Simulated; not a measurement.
# ThRh2Ge2 (ThCr2Si2 type): Hubbard U from linear response, part 4 of 4

What U does linear response give for ThRh2Ge2 (ThCr2Si2 type), and how much does it depend on the protocol?

DFT with U by linear response, scalar-relativistic, plane waves, PAW. The steps go on from the part before.

**5. PBE, one shot, started from U = 0, 2×2×2 q-mesh, atomic projectors**

Input file input.yaml:

```yaml
crystal:
  lattice:
    - [-2.0798562891, 2.0798562891, 5.1921294707]
    - [2.0798562891, -2.0798562891, 5.1921294707]
    - [2.0798562891, 2.0798562891, -5.1921294707]
  atoms:
    - { symbol: Th, position: [0.0, 0.0, 0.0] }
    - { symbol: Rh, position: [0.75, 0.25, 0.5] }
    - { symbol: Rh, position: [0.25, 0.75, 0.5] }
    - { symbol: Ge, position: [0.3791220214, 0.3791220214, 0.0] }
    - { symbol: Ge, position: [0.6208779786, 0.6208779786, 0.0] }
basis:
  ecutwfc: 420
  ecutrho_ratio: 4
kpoints:
  mp_grid: { grid: [8, 8, 8] }
hamiltonian:
  xc: pbe
  hubbard:
    sites: [{ species: Th, l: f, u_eff: linear-response }]
    lr: { qmesh: [2, 2, 2] }
    projectors: atomic
scf:
  occupations: { method: gaussian, width: 0.05 }
output:
  forces: true
  stress: true
  eigenvalues: true
  populations: true
  hubbard: { sites: [{ species: Th, l: f }] }
  dos: { projected: true, de: 0.02 }
  write_density: true
  write_potential: true
  elf: true
  volumetric_format: npy
```

Launch:

```console
$ dft run input.yaml --threads 8 --pin off --max-ram 12288MiB --backend cpu --events-out ev --progress --plain --runs-dir out
```

What it wrote:

```text
Warning: output.stress: scf.convergence.dr2_threshold = 1e-7 eV (the SCF's general default) is looser than the 5e-10 eV advised for a printed stress (1e-10 eV for each atom of the cell: 5). What an SCF threshold leaves in a stress goes as its square root, and in the free energy as the threshold itself, and one threshold admits the most on a small cell: of the crystals measured, under no hybrid functional and no lock of the moments, on runs that ended without the residual-converged pass, on stresses that held no estimate of that error, the worst erred by over 100 MPa in a component at 1e-7 eV an atom and by under 5 at 1e-10. Set scf.convergence.dr2_threshold to 5e-10 eV or tighter. The threshold is an SCF's pass mark: one that does not reach it within its budget of iterations ends unconverged, or closes short of it on a stop that the run arms, and scf.convergence.dr2_threshold's page says what that costs each kind of run
Warning: RAYON_NUM_THREADS=8 ignored (pool sized by the plan → 8); use --threads N
Engine: dft, aarch64-unknown-linux-gnu
Pseudopotentials: kind: paw
Pseudopotential: Th, paw, valence charge 12, recommended cutoff 420 eV (normal), Th.paw
Pseudopotential: Rh, paw, valence charge 17, recommended cutoff 420 eV (normal), Rh.paw
Pseudopotential: Ge, paw, valence charge 14, recommended cutoff 420 eV (normal), Ge.paw
Functional definition: PBE
  parameter kappa = 0.804
  parameter beta = 0.06672455060314922
  exchange = pbe_x(kappa = kappa, mu = beta*pi^2/3)
  correlation = pbe_c(beta = beta)
davidson cushion auto → off  (block headroom 8 ≥ Hubbard manifold empty extent 7; pin scf.eigensolver.cushion to override)
LR-U cycle 1: input U_eff = [0.000] eV
Crystal: 5 atoms, lattice volume = 89.841 Å³
Basis set: ecut = 420 eV, 1701 PW (Γ), exchange–correlation on 80×80×80 points (8 copies of the dense FFT grid, shifted against one another)
Bands: 45, of which v1, the nominal top of the filled ones, is band 37 counted from 1 (36 counted from 0)
Symmetry: 16 space group operations
Space group: I4/mmm (ITA 139), of the structure as read, at distance tolerance 4.5e-5 Å
k-points: 59 of 512
Non-local potential: Th, projectors of the file, l = 0: 3, l = 1: 2, l = 2: 2, l = 3: 3
Non-local potential: Rh, projectors of the file, l = 0: 3, l = 1: 2, l = 2: 2, l = 3: 1
Non-local potential: Ge, projectors of the file, l = 0: 2, l = 1: 2, l = 2: 3, l = 3: 1
PAW form: soft (Blöchl's): semilocal exchange-correlation on the pseudo side does not see the compensation charge
PAW one-centre angular grid: Th, 590 points (default); XC on 64 Gauss nodes
PAW one-centre angular grid: Rh, 590 points (default); XC on 64 Gauss nodes
PAW one-centre angular grid: Ge, 590 points (default); XC on 64 Gauss nodes
Initial density: superposition of atomic densities (chi_scale 0.1, normalization cell, long waves kept (reshape's long-wave potential 0.00 eV rms))
Initial wavefunctions: pseudopotential atomic-orbital guess
Functional: x = pbe(κ = 0.804, μ = 0.2195149727645171), c = pbe(β = 0.06672455060314922)
SCF iter   1: F=—  HF=-34642.253719 eV  |F-HF|=—  |Δ(HF+E_count)|=         —  Δρ=2.55e-1  dr2=1.39e2  ethr=1.00e-1  ⟨swp⟩=3.3  Hψ=6908  notcnv=0
preconditioner: auto → Kerker (q_TF=auto, 2.642 Å⁻¹)  [metal: Δε(μ)=0.031 eV  Ē_g=13.573 eV  σ=0.050 eV  W_gap=0.34  n_scr=32 (ndim 8)  ℏωp=29.3 eV  f_vac=0.000  D(μ)=2.26/eV (n_scr^D=10)]
SCF iter   2: F=—  HF=-34636.566666 eV  |F-HF|=—  |Δ(HF+E_count)|=    5.69e0  Δρ=1.26e-1  dr2=2.17e1  ethr=1.00e-1  ⟨swp⟩=5.3  Hψ=7552  notcnv=0
SCF iter   3: F=—  HF=-34634.100993 eV  |F-HF|=—  |Δ(HF+E_count)|=    2.47e0  Δρ=4.86e-2  dr2=3.17e0  ethr=2.93e-2  ⟨swp⟩=2.5  Hψ=5350  notcnv=0  defer=2
SCF iter   4: F=—  HF=-34633.812743 eV  |F-HF|=—  |Δ(HF+E_count)|=   2.88e-1  Δρ=1.76e-2  dr2=3.54e-1  ethr=4.28e-3  ⟨swp⟩=6.0  Hψ=7270  notcnv=0  defer=18
iter 5 solved again at ethr=1.25e-5 eV; its pass at ethr=4.78e-4 eV (dr2=9.25e-3 eV) is discarded
SCF iter   5: F=—  HF=-34633.713347 eV  |F-HF|=—  |Δ(HF+E_count)|=   9.94e-2  Δρ=4.40e-3  dr2=9.56e-3  ethr=1.25e-5  ⟨swp⟩=3.4  Hψ=14023  notcnv=0  defer=3
SCF iter   6: F=—  HF=-34633.713805 eV  |F-HF|=—  |Δ(HF+E_count)|=   4.59e-4  Δρ=1.73e-3  dr2=3.45e-3  ethr=1.25e-5  ⟨swp⟩=4.1  Hψ=7158  notcnv=0
SCF iter   7: F=—  HF=-34633.711745 eV  |F-HF|=—  |Δ(HF+E_count)|=   2.06e-3  Δρ=1.07e-3  dr2=2.50e-3  ethr=4.66e-6  ⟨swp⟩=3.0  Hψ=5869  notcnv=0
SCF iter   8: F=—  HF=-34633.711514 eV  |F-HF|=—  |Δ(HF+E_count)|=   2.31e-4  Δρ=6.35e-4  dr2=8.96e-4  ethr=3.38e-6  ⟨swp⟩=2.6  Hψ=4915  notcnv=0
SCF iter   9: F=—  HF=-34633.711424 eV  |F-HF|=—  |Δ(HF+E_count)|=   9.00e-5  Δρ=3.58e-4  dr2=2.79e-4  ethr=1.21e-6  ⟨swp⟩=2.6  Hψ=4906  notcnv=0
[... 7 lines left out ...]
SCF 1 converged in 16 iterations: F = -34633.711386 eV  dr2 = 1.79e-12
LR-U reference ψ shed before the perturbed-orbit SCFs — 0.07 GiB of wavefunction and exchange-operator storage released
NSCF: frozen V_eff on 59 k-points
NSCF: frozen V_eff on 300 k-points
DFPT response loops at q = (0, -0.5, 0) (fractional): preconditioner auto → Kerker (q_TF=auto, 2.642 Å⁻¹) (partly filled bands, converged f_vac=0.000); β = 1.00, the filter's whole step (`scf.mixing.beta` (0.50) is not read by the response loops under this deck's `scf.mixing.preconditioner`; to damp them name `kerker` or `kerker_dos`, under which they read `scf.mixing.beta`, and type it under 1.00, their step now; both keys bind the ground state too); Broyden in place of MSR1
NSCF: frozen V_eff on 190 k-points
DFPT response loops at q = (0, 0, -0.5) (fractional): mixed as the last ones told, above
NSCF: frozen V_eff on 59 k-points
DFPT response loops at q = (0, 0, 0) (fractional): mixed as the last ones told, above
NSCF: frozen V_eff on 118 k-points
DFPT response loops at q = (-0.5, -0.5, -0.5) (fractional): mixed as the last ones told, above
LR-U cycle 1: largest |computed − input| of the U and V asked for = 1.2118 eV
LR-U result after 1 cycle(s), on the 2×2×2 q mesh at shift [0, 0, 0]:
  orbit [0]: n₀ = 1.0171, χ₀ = -0.4510 eV⁻¹, χ = -0.2916 eV⁻¹, U = 1.212 eV (written back: yes)
  q = [0.0000, 0.0000, 0.0000], weight 0.1250: sites [0] shifted on 59 pairs of k-points with 45 bands, 7 passes, the loops' stops and last bands leave some 1.9e-4 eV⁻¹ in χ
  q = [0.0000, 0.0000, -0.5000], weight 0.2500: sites [0] shifted on 95 pairs of k-points with 45 bands, 5 passes, the loops' stops and last bands leave some 2.3e-4 eV⁻¹ in χ
  q = [0.0000, -0.5000, 0.0000], weight 0.5000: sites [0] shifted on 150 pairs of k-points with 45 bands, 5 passes, the loops' stops and last bands leave some 2.8e-4 eV⁻¹ in χ
  q = [-0.5000, -0.5000, -0.5000], weight 0.1250: sites [0] shifted on 59 pairs of k-points with 45 bands, 5 passes, the loops' stops and last bands leave some 2.3e-4 eV⁻¹ in χ
SCF iter   1: F=—  HF=-34640.628796 eV  |F-HF|=—  |Δ(HF+E_count)|=         —  Δρ=2.11e-1  dr2=8.74e1  ethr=3.10e-3  ⟨swp⟩=5.3  Hψ=8454  notcnv=0
preconditioner: auto → Kerker (q_TF=auto, 2.642 Å⁻¹)  [metal: Δε(μ)=0.008 eV  Ē_g=13.901 eV  σ=0.050 eV  W_gap=0.09  n_scr=32 (ndim 8)  ℏωp=29.3 eV  f_vac=0.000  D(μ)=6.17/eV (n_scr^D=76)]
SCF iter   2: F=—  HF=-34634.225143 eV  |F-HF|=—  |Δ(HF+E_count)|=    6.40e0  Δρ=8.69e-2  dr2=8.85e0  ethr=3.10e-3  ⟨swp⟩=4.1  Hψ=6867  notcnv=0  defer=153
SCF iter   3: F=—  HF=-34633.296540 eV  |F-HF|=—  |Δ(HF+E_count)|=   9.29e-1  Δρ=3.00e-2  dr2=7.94e-1  ethr=3.10e-3  ⟨swp⟩=2.8  Hψ=5463  notcnv=0  defer=149
SCF iter   4: F=—  HF=-34633.194735 eV  |F-HF|=—  |Δ(HF+E_count)|=   1.02e-1  Δρ=6.95e-3  dr2=6.53e-2  ethr=1.07e-3  ⟨swp⟩=4.2  Hψ=4936  notcnv=0  defer=145
SCF iter   5: F=—  HF=-34633.182867 eV  |F-HF|=—  |Δ(HF+E_count)|=   1.19e-2  Δρ=4.83e-3  dr2=5.05e-2  ethr=8.82e-5  ⟨swp⟩=3.2  Hψ=4925  notcnv=0  defer=140
SCF iter   6: F=—  HF=-34633.180850 eV  |F-HF|=—  |Δ(HF+E_count)|=   2.02e-3  Δρ=2.38e-3  dr2=1.18e-2  ethr=6.83e-5  ⟨swp⟩=2.2  Hψ=4614  notcnv=0  defer=142
SCF iter   7: F=—  HF=-34633.178401 eV  |F-HF|=—  |Δ(HF+E_count)|=   2.45e-3  Δρ=1.21e-3  dr2=3.31e-3  ethr=1.59e-5  ⟨swp⟩=2.1  Hψ=4149  notcnv=0  defer=140
SCF iter   8: F=—  HF=-34633.177776 eV  |F-HF|=—  |Δ(HF+E_count)|=   6.25e-4  Δρ=2.01e-4  dr2=9.33e-5  ethr=4.48e-6  ⟨swp⟩=2.2  Hψ=3642  notcnv=0  defer=140
SCF iter   9: F=—  HF=-34633.177762 eV  |F-HF|=—  |Δ(HF+E_count)|=   1.43e-5  Δρ=5.83e-5  dr2=8.40e-6  ethr=1.26e-7  ⟨swp⟩=2.0  Hψ=3032  notcnv=0  defer=139
SCF iter  10: F=-34633.177761 eV  HF=-34633.177761 eV  |F-HF|=3.20e-8  |Δ(HF+E_count)|=   1.15e-6  Δρ=6.65e-6  dr2=5.79e-8  ethr=1.35e-10  ⟨swp⟩=14.5  Hψ=21205  notcnv=0
SCF 2 converged in 10 iterations: F = -34633.177761 eV  dr2 = 5.79e-8
SCF converged after 10 iterations
Free energy (F): -34633.177761 eV
Harris-Foulkes:  -34633.177761 eV  (|F-HF|=3.20e-8)
Internal energy: -34633.173940 eV  (E = F + TS)
E sigma→0 (E₀):  -34633.175850 eV
Entropy (-TS):   -0.003821 eV (-0.764 meV/atom)
Fermi energy:    17.401526 eV
--- Per-component energies (eV) ---
  E_band       = -376.136280
  E_kinetic    = 1603.008454
  E_local      = -9088.661961  (includes V_loc(G=0)·N_el)
  E_nonlocal   = 1705.451338
  E_hartree    = 3746.111707
  E_xc         = -988.328686
  E_vxc        = -870.029996  (∫ρ·V_xc dr)
  E_hubbard    = 0.497826  (on-site DFT+U / exact-exchange correction)
  E_vhub       = 0.463311  (the Hubbard potential's part of the band-sum identity)
  E_paw        = -23264.213878  (= ΣΔE_a)
  E_vpaw       = -1218.590169  (= ΣTr[D̂ρ^β])
  E_aug_tail   = 0.002468  (compensation charges beyond the density's cutoff)
  E_ewald      = -8347.041208
  E_smearing   = -0.003821  (= −TS)
  E_closure    = 0.000000  (closes the sum)
  Σ components = -34633.177761   (vs F -34633.177761, Δ=0.00e0)
--- Forces (eV/Å), atoms counted from 1 ---
  atom   1  Th    -0.00000000     0.00000000     0.00000000
  atom   2  Rh     0.00000000     0.00000000     0.00000000
  atom   3  Rh    -0.00000000     0.00000000     0.00000000
  atom   4  Ge     0.00000000     0.00000000    -0.06244515
  atom   5  Ge    -0.00000000     0.00000000     0.06244515
  max |Σ_I F_I| component: 3.47e-17 eV/Å
--- Stress (GPa, compression-positive) ---
        4.603858       0.000000       0.000000
        0.000000       4.603858       0.000000
       -0.000000      -0.000000       4.697332
  P = ⅓ Tr σ = 4.6350 GPa (46.350 kbar)
--- Band table (eV; the first three rows and the last of 59) ---
  k-point 0: bands = ["-61.2031", "-61.1781", "-29.2150", "-29.2150", "-29.0917", "-29.0694", "-29.0694", "-29.0596", "-22.5184", "-7.1887", "-7.1233", "-7.1233", "-7.0510", "-7.0477", "-7.0458", "-7.0423", "-7.0423", "-7.0315", "-6.9938", "-0.4526", "-0.3108", "-0.3108", "5.9687", "9.0720", "11.0778", "13.0329", "13.0329", "13.1304", "14.5454", "14.9540", "14.9540", "15.1676", "15.4373", "16.0564", "16.0564", "16.0619", "16.2385", "17.2812", "18.2574", "18.2574", "19.6763", "19.6919", "19.8640", "20.0237", "20.1378"]
  k-point 1: bands = ["-61.2012", "-61.1799", "-29.2176", "-29.1919", "-29.0938", "-29.0894", "-29.0675", "-29.0617", "-22.5141", "-7.1885", "-7.1240", "-7.1235", "-7.0507", "-7.0486", "-7.0455", "-7.0429", "-7.0429", "-7.0322", "-6.9930", "-0.4401", "-0.4010", "-0.3615", "6.3149", "9.0836", "11.3976", "12.5125", "13.2145", "13.3754", "14.0848", "14.2936", "15.2338", "15.2924", "15.3764", "15.6780", "15.9262", "16.2254", "16.3846", "17.4476", "17.5563", "18.5987", "19.7204", "19.7637", "19.9237", "19.9580", "20.0675"]
  k-point 2: bands = ["-61.1965", "-61.1845", "-29.2235", "-29.1522", "-29.1358", "-29.0836", "-29.0671", "-29.0624", "-22.5048", "-7.1881", "-7.1258", "-7.1255", "-7.0501", "-7.0486", "-7.0468", "-7.0440", "-7.0422", "-7.0343", "-6.9913", "-0.5595", "-0.4799", "-0.4088", "6.9588", "9.1352", "11.5577", "12.5012", "13.1079", "13.7040", "13.7920", "13.8983", "14.8700", "14.9584", "15.2387", "15.4461", "15.5094", "16.5431", "16.6739", "17.1795", "17.8092", "19.2080", "19.7570", "19.8359", "19.8992", "19.9023", "19.9139"]
  k-point 58: bands = ["-61.2031", "-61.1792", "-29.2131", "-29.2131", "-29.0934", "-29.0698", "-29.0698", "-29.0570", "-22.5163", "-7.1887", "-7.1228", "-7.1228", "-7.0571", "-7.0430", "-7.0430", "-7.0428", "-7.0400", "-7.0364", "-6.9930", "-0.5438", "-0.3028", "-0.3028", "6.7491", "8.0303", "11.6448", "12.7279", "12.7279", "13.1512", "13.6269", "14.0998", "14.5538", "14.5538", "16.2357", "16.9205", "16.9309", "16.9309", "17.2811", "18.2026", "19.0888", "19.2737", "19.4536", "19.4536", "19.7435", "19.8293", "20.5713"]
Occupation matrices written to <dir>
--- Löwdin populations: 5 sites ---
  site symbol       q [e]
     0     Th     11.9255
     1     Rh     16.7929
     2     Rh     16.7929
     3     Ge     14.1139
     4     Ge     14.1139
  spilling = 0.003527 (of n_electrons = 74.000000)
--- Occupation matrices: 1 shell (run DFT+U table (atomic); ε = 5.14e-3) ---
  Th0 f_5F: site group D4h (4/mmm)
  Th0 f_5F -      Tr n = 0.4393  λ = 0.049 0.049 0.056 0.061 0.072 0.072 0.080  [2× x(x2-3y2) 0.38 Eu(1.00) | z3 1.00 A2u(1.00) | xyz 1.00 B1u(1.00) | 2× xz2 0.38 Eu(1.00) | z(x2-y2) 1.00 B2u(1.00)]
  Tr n, λ and their labels are of the run-group-symmetrised matrices; stabiliser: 32 of 32 elements of G0×{1,Θ} (closed), max defect 2.2e-16 at τ = 1.1e-3
```

It took 68 s on 8 threads of Arm Neoverse V1, shared host; peak memory 1.6 GiB.

This gives: volume 17.968 Å³/atom, pressure 4.64 GPa, no gap.

U = χ0⁻¹ − χ⁻¹ is taken from the full response matrices; their on-site elements and the result:

| shell on atoms | occupation in the state that responds | χ0 (1/eV) | χ (1/eV) | U (eV) |
| --- | --- | --- | --- | --- |
| Th 1 | 1.02 | -0.451 | -0.292 | 1.21 |

States per cell in windows of 1 eV (zero at the Fermi level), total and by projection:

| from | to | total | Rh 4d | Ge 4p | Th 6d | Th 5f |
| --- | --- | --- | --- | --- | --- | --- |
| -7 | -6 | 0.02 | 0.01 | 0.01 | 0.00 | 0.00 |
| -6 | -5 | 2.07 | 0.71 | 0.80 | 0.17 | 0.01 |
| -5 | -4 | 3.88 | 2.10 | 1.17 | 0.30 | 0.03 |
| -4 | -3 | 6.80 | 4.49 | 1.31 | 0.57 | 0.07 |
| -3 | -2 | 5.99 | 4.64 | 0.64 | 0.35 | 0.09 |
| -2 | -1 | 4.47 | 3.13 | 0.54 | 0.45 | 0.09 |
| -1 | 0 | 2.59 | 1.01 | 0.51 | 0.70 | 0.15 |
| 0 | 1 | 3.23 | 1.46 | 0.57 | 0.67 | 0.35 |
| 1 | 2 | 3.24 | 0.45 | 0.34 | 0.72 | 1.48 |

The projection uses the shells of the potentials' files: it has no valence p orbitals on Rh, so such weight is missing from the shares.

**6. The protocols side by side**

The summary covers parts 1 to 4.

| protocol | U (eV) | gap with that U (eV) | pressure (GPa) | wall time | CPU time |
| --- | --- | --- | --- | --- | --- |
| PBE, one shot, started from U = 0, 2×2×2 q-mesh, all-electron orthogonalised atomic projectors | 2.08 on Th | metal | 4.4 | 70 s | 8.9 min |
| PBE, self-consistent, started from U = 0, 2×2×2 q-mesh, all-electron orthogonalised atomic projectors | 1.86 on Th | metal | 4.3 | 4.3 min | 33 min |
| LDA, one shot, started from U = 0, 2×2×2 q-mesh, all-electron orthogonalised atomic projectors | 2.10 on Th | metal | -5.2 | 65 s | 8.4 min |
| PBE, one shot, started from U = 0, 2×2×2 q-mesh, atomic projectors | 1.21 on Th | metal | 4.6 | 68 s | 8.8 min |

U on the Th atoms ranges from 1.2 to 2.1 eV over these protocols: it depends on the protocol, as the rows show. The base state had no gap (PBE); with the computed U the gap is zero in every run. Spin–orbit coupling is left out, though the cell holds Th; in elements this heavy it can shift levels and gaps by tenths of an eV.
